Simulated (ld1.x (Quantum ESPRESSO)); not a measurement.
# An ultrasoft potential for platinum, from input to tests

Aim: build the potential from the settings below, then test how well it stands in for the atom: other configurations, scattering, ghost states and the plane-wave cutoff that it needs.

Method: ld1.x (Quantum ESPRESSO) 7.5, PBE, scalar-relativistic.

## 1. The design

Typed settings, in words:

* element: platinum (Pt, Z = 78)
* type: ultrasoft
* frozen core: [Kr] 4d10 4f14
* valence charge: 18
* reference configuration: 5s2 5p6 5d9 6s1 6p0
* partial waves: 5s (bound): rcut 1.35, rcutus 1.90 bohr; 6s (bound): rcut 1.35, rcutus 1.90 bohr; 5p (bound): rcut 1.60, rcutus 1.80 bohr; 6p (bound, empty): rcut 1.60, rcutus 1.80 bohr; 5d (bound): rcut 1.20, rcutus 1.55 bohr; 5d channel at 3.25 Ry: rcut 1.20, rcutus 1.55 bohr
* local potential: all-electron potential smoothed inside 1.40 bohr (lloc = -2)
* core correction: not asked for
* augmentation charge: PSQ, inside the norm-conserving radii

The nodes and maxima of the atom's own shells, from an earlier all-electron run, set the scale for the radii.

All-electron outer shells of the reference configuration (PBE, scalar-relativistic, ld1.x):

```json
{"shell": "4d", "level (eV)": "-306.83", "outermost node (bohr)": "0.20", "outermost maximum (bohr)": "0.42"}
{"shell": "5s", "level (eV)": "-101.82", "outermost node (bohr)": "0.49", "outermost maximum (bohr)": "0.87"}
{"shell": "4f", "level (eV)": "-70.08", "outermost node (bohr)": "–", "outermost maximum (bohr)": "0.38"}
{"shell": "5p", "level (eV)": "-56.02", "outermost node (bohr)": "0.53", "outermost maximum (bohr)": "0.98"}
{"shell": "5d", "level (eV)": "-6.14", "outermost node (bohr)": "0.57", "outermost maximum (bohr)": "1.26"}
{"shell": "6s", "level (eV)": "-5.66", "outermost node (bohr)": "1.14", "outermost maximum (bohr)": "2.38"}
{"shell": "6p", "level (eV)": "-0.84", "outermost node (bohr)": "1.36", "outermost maximum (bohr)": "3.69"}
```

## 2. The generation run

Input file Pt.in:

```
 &input
   title='Pt', zed=78., rel=1, dft='PBE', iswitch=3,
   config='[Xe] 4f14 5d9 6s1 6p0',
   nld=3, rlderiv=2.05, eminld=-9.0, emaxld=5.0, deld=0.04
 /
 &inputp
   pseudotype=3, tm=.true., lloc=-2, rcloc=1.40,
   nlcc=.false.,
   which_augfun='PSQ', rmatch_augfun_nc=.true.,
   file_pseudopw='Pt.UPF', file_wfcaegen='ae.wfc', file_wfcncgen='nc.wfc', file_beta='beta', file_chi='chi', file_wfcusgen='us.wfc'
 /
6
5S  1  0   2.00   0.00  1.35  1.90  0.0
6S  2  0   1.00   0.00  1.35  1.90  0.0
5P  2  1   6.00   0.00  1.60  1.80  0.0
6P  3  1   0.00   0.00  1.60  1.80  0.0
5D  3  2   9.00   0.00  1.20  1.55  0.0
5D  3  2   0.00   3.25  1.20  1.55  0.0
 &test
   configts(1)='5s2 5p6 5d9 6s1 6p0'
 /
```

The run is started by

```
$ ld1.x < Pt.in > Pt.out
```

What the program wrote to Pt.out (without the banner and most projector matrices):

```text
     Program LD1 v.7.5
     --------------------------- All-electron run ----------------------------

     Pt
     scalar relativistic calculation

     atomic number is 78.00
     dft =PBE   lsd =0 sic =0 latt =0  beta=0.20 tr2=1.0E-14
     Exchange-correlation= PBE
                           (   1   4   3   4   0   0   0)
     mesh =1277 r(mesh) =  98.81913 a.u. xmin = -7.00 dx = 0.01250
     1 Ry =  13.60569312 eV, c = 137.03599908

     n l     nl                  e(Ry)          e(Ha)          e(eV)
     1 0     1S 1( 2.00)     -5765.1789     -2882.5894    -78439.2542
     2 0     2S 1( 2.00)     -1012.7710      -506.3855    -13779.4512
     2 1     2P 1( 6.00)      -877.5779      -438.7889    -11940.0552
     3 0     3S 1( 2.00)      -237.8928      -118.9464     -3236.6959
     3 1     3P 1( 6.00)      -198.5305       -99.2653     -2701.1453
     4 0     4S 1( 2.00)       -51.1201       -25.5601      -695.5248
     4 1     4P 1( 6.00)       -38.2145       -19.1072      -519.9347
     3 2     3D 1(10.00)      -155.8883       -77.9441     -2120.9682
     5 0     5S 1( 2.00)        -7.4835        -3.7418      -101.8186
     5 1     5P 1( 6.00)        -4.1173        -2.0586       -56.0182
     4 2     4D 1(10.00)       -22.5518       -11.2759      -306.8335
     4 3     4F 1(14.00)        -5.1506        -2.5753       -70.0775
     5 2     5D 1( 9.00)        -0.4514        -0.2257        -6.1410
     6 0     6S 1( 1.00)        -0.4159        -0.2080        -5.6590
     6 1     6P 1( 0.00)        -0.0618        -0.0309        -0.8404

     final scf error:  8.4E-15 reached in  33 iterations

     Etot =  -36827.040744 Ry,  -18413.520372 Ha, -501057.414987 eV

     Ekin =   41083.472486 Ry,   20541.736243 Ha,  558969.119073 eV
     Encl =  -91527.342179 Ry,  -45763.671089 Ha,-1245292.930048 eV
     Eh   =   14325.193858 Ry,    7162.596929 Ha,  194904.191556 eV
     Exc  =    -708.364909 Ry,    -354.182454 Ha,   -9637.795568 eV

     normalization and overlap integrals

     s(1S/1S) =  1.000000  <r> =   0.0171  <r2> =    0.0004  r(max) =   0.0106
     s(2S/2S) =  1.000000  <r> =   0.0723  <r2> =    0.0062  r(max) =   0.0612
     s(2P/2P) =  1.000000  <r> =   0.0652  <r2> =    0.0052  r(max) =   0.0507
     s(3S/3S) =  1.000000  <r> =   0.1871  <r2> =    0.0400  r(max) =   0.1726
     s(3P/3P) =  1.000000  <r> =   0.1882  <r2> =    0.0411  r(max) =   0.1726
     s(4S/4S) =  1.000000  <r> =   0.4150  <r2> =    0.1944  r(max) =   0.3890
     s(4P/4P) =  1.000000  <r> =   0.4419  <r2> =    0.2219  r(max) =   0.4089
     s(3D/3D) =  1.000000  <r> =   0.1704  <r2> =    0.0340  r(max) =   0.1396
     s(5S/5S) =  1.000000  <r> =   0.9525  <r2> =    1.0184  r(max) =   0.8657
     s(5P/5P) =  1.000000  <r> =   1.1047  <r2> =    1.3824  r(max) =   0.9810
     s(4D/4D) =  1.000000  <r> =   0.4682  <r2> =    0.2534  r(max) =   0.4193
     s(4F/4F) =  1.000000  <r> =   0.5162  <r2> =    0.3247  r(max) =   0.3842
     s(5D/5D) =  1.000000  <r> =   1.6991  <r2> =    3.5189  r(max) =   1.2596
     s(6S/6S) =  1.000000  <r> =   2.9330  <r2> =    9.9362  r(max) =   2.3828
     s(6P/6P) =  1.000000  <r> =   5.0579  <r2> =   31.0052  r(max) =   3.6906

     ------------------------ End of All-electron run ------------------------

     --------------------- Generating US pseudopotential ---------------------

      Generating local potential from pseudized AE potential:
      Matching radius rcloc =   1.4000
      Enforcing V''(0)=0 (lloc=-2)

      Local pseudo, rcloc= 1.410 Estimated cut-off energy=    16.24 Ry
      Wfc-us  5S rcutus= 1.903  Estimated cut-off energy=    16.21 Ry
      Wfc-us  6S rcutus= 1.903  Estimated cut-off energy=    32.87 Ry
      Wfc-us  5P rcutus= 1.810  Estimated cut-off energy=    26.40 Ry
      Wfc-us  6P rcutus= 1.810  Estimated cut-off energy=    48.80 Ry
      Wfc-us  5D rcutus= 1.558  Estimated cut-off energy=    46.84 Ry
      Wfc-us  5D rcutus= 1.558  Estimated cut-off energy=    65.23 Ry

     Q pseudized with Bessel functions
     Expected ecutrho=     273.7137 due to l1=  2   l2=  2

     ------------------- End of pseudopotential generation -------------------

     [... the all-electron block is printed once more ...]


     Computing logarithmic derivative in   2.03819
     Computing logarithmic derivative in   2.03819
     Computing the partial wave expansion
     R is outside the sphere for l=    0 j= 0.00
     R is outside the sphere for l=    0 j= 0.00
     R is outside the sphere for l=    1 j= 0.00
     R is outside the sphere for l=    1 j= 0.00
     R is outside the sphere for l=    2 j= 0.00
     R is outside the sphere for l=    2 j= 0.00

     ---------------------- Testing the pseudopotential ----------------------

     Pt
     scalar relativistic calculation

     atomic number is 78.00   valence charge is 18.00
     dft =PBE   lsd =0 sic =0 latt =0  beta=0.20 tr2=1.0E-14
     mesh =1277 r(mesh) =  98.81913 xmin = -7.00 dx = 0.01250

     n l     nl             e AE (Ry)        e PS (Ry)    De AE-PS (Ry)
     1 0     5S   1( 2.00)       -7.48353       -7.48349       -0.00003
     2 1     5P   1( 6.00)       -4.11726       -4.11723       -0.00003
     3 2     5D   1( 9.00)       -0.45135       -0.45134       -0.00001
     2 0     6S   1( 1.00)       -0.41593       -0.41593       -0.00000
     3 1     6P   1( 0.00)       -0.06177       -0.06177       -0.00000

     eps = 4.1E-17  iter =  6

     Etot =  -36827.040744 Ry,  -18413.520372 Ha, -501057.414987 eV
     Etotps =  -242.184501 Ry,    -121.092251 Ha,   -3295.088003 eV

     Ekin =      74.871635 Ry,      37.435818 Ha,    1018.680494 eV
     Encl =    -496.661153 Ry,    -248.330577 Ha,   -6757.419237 eV
     Ehrt =     204.999535 Ry,     102.499767 Ha,    2789.160757 eV
     Ecxc =     -22.936024 Ry,     -11.468012 Ha,    -312.060510 eV
     Epseu=      -2.458493 Ry,      -1.229247 Ha,     -33.449508 eV

     ---------------------- End of pseudopotential test ----------------------
```

Run time: 2.3 s. Hardware: 1 thread of Neoverse-V1, shared host. This counts the later configuration tests of the new file too.

All-electron and pseudo partial waves u(r) = r·R(r), from the program's wave files:

```csv
r (bohr),5s AE,5s PS,6s AE,6s PS
0.095,0.1870,0.1951,0.0547,0.2593
0.190,0.1894,0.3823,0.0516,0.4982
0.285,-0.5775,0.5542,-0.1685,0.6981
0.380,-0.5899,0.7043,-0.1589,0.8448
0.475,-0.0854,0.8274,0.0002,0.9293
0.570,0.4872,0.9196,0.1665,0.9485
0.665,0.9131,0.9792,0.2719,0.9056
0.760,1.1495,1.0059,0.3037,0.8090
0.855,1.2280,1.0014,0.2746,0.6710
0.950,1.1967,0.9685,0.2033,0.5061
1.045,1.1005,0.9120,0.1080,0.3293
1.140,0.9728,0.8370,0.0023,0.1542
1.235,0.8359,0.7494,-0.1038,-0.0083
1.330,0.7036,0.6552,-0.2041,-0.1509
1.425,0.5830,0.5599,-0.2951,-0.2704
1.520,0.4773,0.4685,-0.3751,-0.3665
1.615,0.3871,0.3849,-0.4434,-0.4419
1.710,0.3117,0.3115,-0.5003,-0.5006
1.805,0.2495,0.2495,-0.5467,-0.5469
1.900,0.1987,0.1987,-0.5833,-0.5833
1.995,0.1576,0.1576,-0.6112,-0.6112
2.090,0.1246,0.1246,-0.6314,-0.6314
2.185,0.0983,0.0983,-0.6449,-0.6449
2.280,0.0773,0.0773,-0.6524,-0.6524
2.375,0.0607,0.0607,-0.6550,-0.6550
2.470,0.0476,0.0476,-0.6533,-0.6533
```

## 3. Configuration tests

Input file Pt.test.in:

```
 &input
   title='Pt', zed=78., rel=1, dft='PBE', iswitch=2,
   config='[Xe] 4f14 5d9 6s1 6p0'
 /
 &test
   file_pseudo='Pt.UPF', nconf=8,
   configts(1)='5s2 5p6 5d9 6s1 6p0',
   configts(2)='5s2 5p6 5d9 6s0 6p0',
   configts(3)='5s2 5p6 5d8 6s0 6p0',
   configts(4)='5s2 5p6 5d7 6s0 6p0',
   configts(5)='5s2 5p6 5d9.5 6s0.5 6p0',
   configts(6)='5s2 5p6 5d10 6s0 6p0',
   configts(7)='5s2 5p5 5d9 6s1 6p0',
   configts(8)='5s2 5p6 5d8 6s1 6p1'
 /
```

The run is started by

```
$ ld1.x < Pt.test.in > Pt.test.out
```

Pt.test.out, the pseudopotential blocks:

```text
     ---------------------- Testing the pseudopotential ----------------------

     Pt
     scalar relativistic calculation

     atomic number is 78.00   valence charge is 18.00
     dft =PBE   lsd =0 sic =0 latt =0  beta=0.20 tr2=1.0E-14
     mesh =1277 r(mesh) =  98.81913 xmin = -7.00 dx = 0.01250

     n l     nl             e AE (Ry)        e PS (Ry)    De AE-PS (Ry)
     1 0     5S   1( 2.00)       -7.48353       -7.48349       -0.00003
     2 1     5P   1( 6.00)       -4.11726       -4.11723       -0.00003
     3 2     5D   1( 9.00)       -0.45135       -0.45134       -0.00001
     2 0     6S   1( 1.00)       -0.41593       -0.41593       -0.00000
     3 1     6P   1( 0.00)       -0.06177       -0.06177       -0.00000

     eps = 4.5E-17  iter =  6

     Etot =  -36827.040744 Ry,  -18413.520372 Ha, -501057.414987 eV
     Etotps =  -242.184501 Ry,    -121.092251 Ha,   -3295.088003 eV

     Ekin =      74.871635 Ry,      37.435818 Ha,    1018.680494 eV
     Encl =    -496.661153 Ry,    -248.330577 Ha,   -6757.419237 eV
     Ehrt =     204.999535 Ry,     102.499767 Ha,    2789.160757 eV
     Ecxc =     -22.936024 Ry,     -11.468012 Ha,    -312.060510 eV
     Epseu=      -2.458493 Ry,      -1.229247 Ha,     -33.449508 eV

     ---------------------- End of pseudopotential test ----------------------

     ---------------------- Testing the pseudopotential ----------------------

     Pt
     [...]
     n l     nl             e AE (Ry)        e PS (Ry)    De AE-PS (Ry)
     1 0     5S   1( 2.00)       -8.08868       -8.09063        0.00195
     2 1     5P   1( 6.00)       -4.72626       -4.72772        0.00146
     3 2     5D   1( 9.00)       -1.05131       -1.05134        0.00003
     2 0     6S   1( 0.00)       -0.94666       -0.94671        0.00005
     3 1     6P   1( 0.00)       -0.48931       -0.48884       -0.00047

     eps = 6.7E-15  iter =  9

     Etot =  -36826.365005 Ry,  -18413.182502 Ha, -501048.221089 eV
     Etotps =  -241.508487 Ry,    -120.754243 Ha,   -3285.890359 eV
     dEtot_ae =       0.675739 Ry
     dEtot_ps =       0.676014 Ry,   Delta E=      -0.000275 Ry

     [...]
     ---------------------- End of pseudopotential test ----------------------

     ---------------------- Testing the pseudopotential ----------------------

     Pt
     [...]
     n l     nl             e AE (Ry)        e PS (Ry)    De AE-PS (Ry)
     1 0     5S   1( 2.00)       -9.02316       -9.02469        0.00153
     2 1     5P   1( 6.00)       -5.64791       -5.64946        0.00154
     3 2     5D   1( 8.00)       -1.90197       -1.90181       -0.00016
     2 0     6S   1( 0.00)       -1.62679       -1.62700        0.00021
     3 1     6P   1( 0.00)       -1.05468       -1.05372       -0.00096

     eps = 7.9E-15  iter = 12

     Etot =  -36824.897554 Ry,  -18412.448777 Ha, -501028.255408 eV
     Etotps =  -240.040870 Ry,    -120.020435 Ha,   -3265.922413 eV
     dEtot_ae =       2.143189 Ry
     dEtot_ps =       2.143631 Ry,   Delta E=      -0.000442 Ry

     [...]
     ---------------------- End of pseudopotential test ----------------------

     ---------------------- Testing the pseudopotential ----------------------

     Pt
     [...]
     n l     nl             e AE (Ry)        e PS (Ry)    De AE-PS (Ry)
     1 0     5S   1( 2.00)      -10.07200      -10.07341        0.00141
     2 1     5P   1( 6.00)       -6.67718       -6.67989        0.00271
     3 2     5D   1( 7.00)       -2.84915       -2.84831       -0.00084
     2 0     6S   1( 0.00)       -2.37844       -2.37901        0.00058
     3 1     6P   1( 0.00)       -1.70109       -1.69836       -0.00273

     eps = 3.8E-15  iter = 14

     Etot =  -36822.529665 Ry,  -18411.264833 Ha, -500996.038641 eV
     Etotps =  -237.672934 Ry,    -118.836467 Ha,   -3233.705005 eV
     dEtot_ae =       4.511078 Ry
     dEtot_ps =       4.511567 Ry,   Delta E=      -0.000489 Ry

     [...]
     ---------------------- End of pseudopotential test ----------------------

     ---------------------- Testing the pseudopotential ----------------------

     Pt
     [...]
     n l     nl             e AE (Ry)        e PS (Ry)    De AE-PS (Ry)
     1 0     5S   1( 2.00)       -7.39132       -7.39250        0.00118
     2 1     5P   1( 6.00)       -4.03027       -4.03121        0.00094
     3 2     5D   1( 9.50)       -0.38728       -0.38728        0.00000
     2 0     6S   1( 0.50)       -0.38679       -0.38679       -0.00001
     3 1     6P   1( 0.00)       -0.05090       -0.05077       -0.00013

     eps = 5.2E-16  iter = 15

     Etot =  -36827.049767 Ry,  -18413.524884 Ha, -501057.537761 eV
     Etotps =  -242.193370 Ry,    -121.096685 Ha,   -3295.208675 eV
     dEtot_ae =      -0.009024 Ry
     dEtot_ps =      -0.008869 Ry,   Delta E=      -0.000155 Ry

     [...]
     ---------------------- End of pseudopotential test ----------------------

     ---------------------- Testing the pseudopotential ----------------------

     Pt
     [...]
     n l     nl             e AE (Ry)        e PS (Ry)    De AE-PS (Ry)
     1 0     5S   1( 2.00)       -7.30575       -7.30804        0.00228
     2 1     5P   1( 6.00)       -3.94931       -3.95120        0.00188
     3 2     5D   1(10.00)       -0.32789       -0.32788       -0.00002
     2 0     6S   1( 0.00)       -0.35939       -0.35938       -0.00001
     3 1     6P   1( 0.00)       -0.04081       -0.04059       -0.00022

     eps = 4.7E-15  iter = 17

     Etot =  -36827.042042 Ry,  -18413.521021 Ha, -501057.432653 eV
     Etotps =  -242.185501 Ry,    -121.092750 Ha,   -3295.101603 eV
     dEtot_ae =      -0.001298 Ry
     dEtot_ps =      -0.001000 Ry,   Delta E=      -0.000299 Ry

     [...]
     ---------------------- End of pseudopotential test ----------------------
```

2 tests gave no usable energy difference (5s2 5p5 5d9 6s1 6p0; 5s2 5p6 5d8 6s1 6p1); the test run stopped with "negative rho".

Excitation and ionisation energies from 5s2 5p6 5d9 6s1 6p0, with the error of the potential.

```csv
valence configuration,charge,ΔE all-electron (eV),error AE − PS (meV)
5s2 5p6 5d9 6s0 6p0,+1,9.194,-3.7
5s2 5p6 5d8 6s0 6p0,+2,29.160,-6.0
5s2 5p6 5d7 6s0 6p0,+3,61.376,-6.7
5s2 5p6 5d9.5 6s0.5 6p0,0,-0.123,-2.1
5s2 5p6 5d10 6s0 6p0,0,-0.018,-4.1
```

## 4. Scattering by logarithmic derivatives

Taken from the files of the generation run. The phase is arctan(r·u′/u) with u = r·R, unwrapped, with energies in Ry. A pole is an energy at which the radial function vanishes at the test radius. The pseudo phase is shifted by a multiple of π to meet the all-electron one at the reference energy. Levels narrower than the energy grid can be missing from the poles. Left out: p, d, where the overlap operator is not positive , so their phases aren't trusted. The last column is the largest difference on the grid between −1 and +1 Ry.

| channel | radius (bohr) | reference (Ry) | poles AE | poles PS | window around the reference with phases within 0.05 rad (Ry) | largest difference near zero (rad) |
| --- | --- | --- | --- | --- | --- | --- |
| s | 2.04 | -0.42 | -7.38 | -7.38 | the whole range | 0.004 |

Phases (rad) along the scan:

```csv
E (Ry),s AE,s PS
-9.00,1.368,1.368
-8.52,1.348,1.347
-8.04,1.297,1.296
-7.56,-0.680,-0.681
-7.08,-1.692,-1.692
-6.60,-1.739,-1.739
-6.12,-1.762,-1.763
-5.64,-1.780,-1.781
-5.16,-1.797,-1.798
-4.68,-1.815,-1.815
-4.20,-1.835,-1.835
-3.72,-1.858,-1.859
-3.24,-1.887,-1.887
-2.76,-1.922,-1.923
-2.28,-1.969,-1.969
-1.80,-2.034,-2.034
-1.32,-2.128,-2.129
-0.84,-2.279,-2.280
-0.36,-2.541,-2.541
0.12,-2.996,-2.997
0.60,-3.576,-3.580
1.08,-4.006,-4.011
1.56,-4.251,-4.257
2.04,-4.394,-4.401
2.52,-4.486,-4.493
3.00,-4.549,-4.557
3.48,-4.595,-4.605
3.96,-4.632,-4.643
4.44,-4.661,-4.675
4.92,-4.686,-4.703
```

## 5. Cutoff and ghost test in a Bessel basis

This step uses the generator's waves and projectors in a separate script. Basis: spherical Bessel functions vanishing at 20 bohr, q² up to the cutoff; potential fixed at the reference.

No cutoffs are read. The overlap operator is not positive in p, d (lowest eigenvalue -0.571), so the test is not defined there. The ghost test is not conclusive.

## 6. Results

| quantity | value |
| --- | --- |
| cutoffs | not determined |
| bound ghosts | not determined |
| largest test error (AE − PS) | -6.7 meV, for 5s2 5p6 5d7 6s0 6p0 (2 tests unsolved) |
| largest phase difference near zero energy, channels read | 0.004 rad |
| lowest eigenvalue of the overlap (Bessel basis) | -0.571 (d) |
| density cutoff estimated by the generator | 274 Ry |

**Reading.** The overlap operator is not positive definite in p, d, so a plane-wave run would break down once the basis is large enough. By total energies transferability is good where solved: the largest error is 6.7 meV on 61.4 eV, for 5s2 5p6 5d7 6s0 6p0. The test run broke off, so later configurations gave nothing; the verdict rests on few tests. No cutoffs are read. Ghosts could not be judged. Near zero energy the phases of the channels with partial waves that could be evaluated agree within 0.004 rad. 
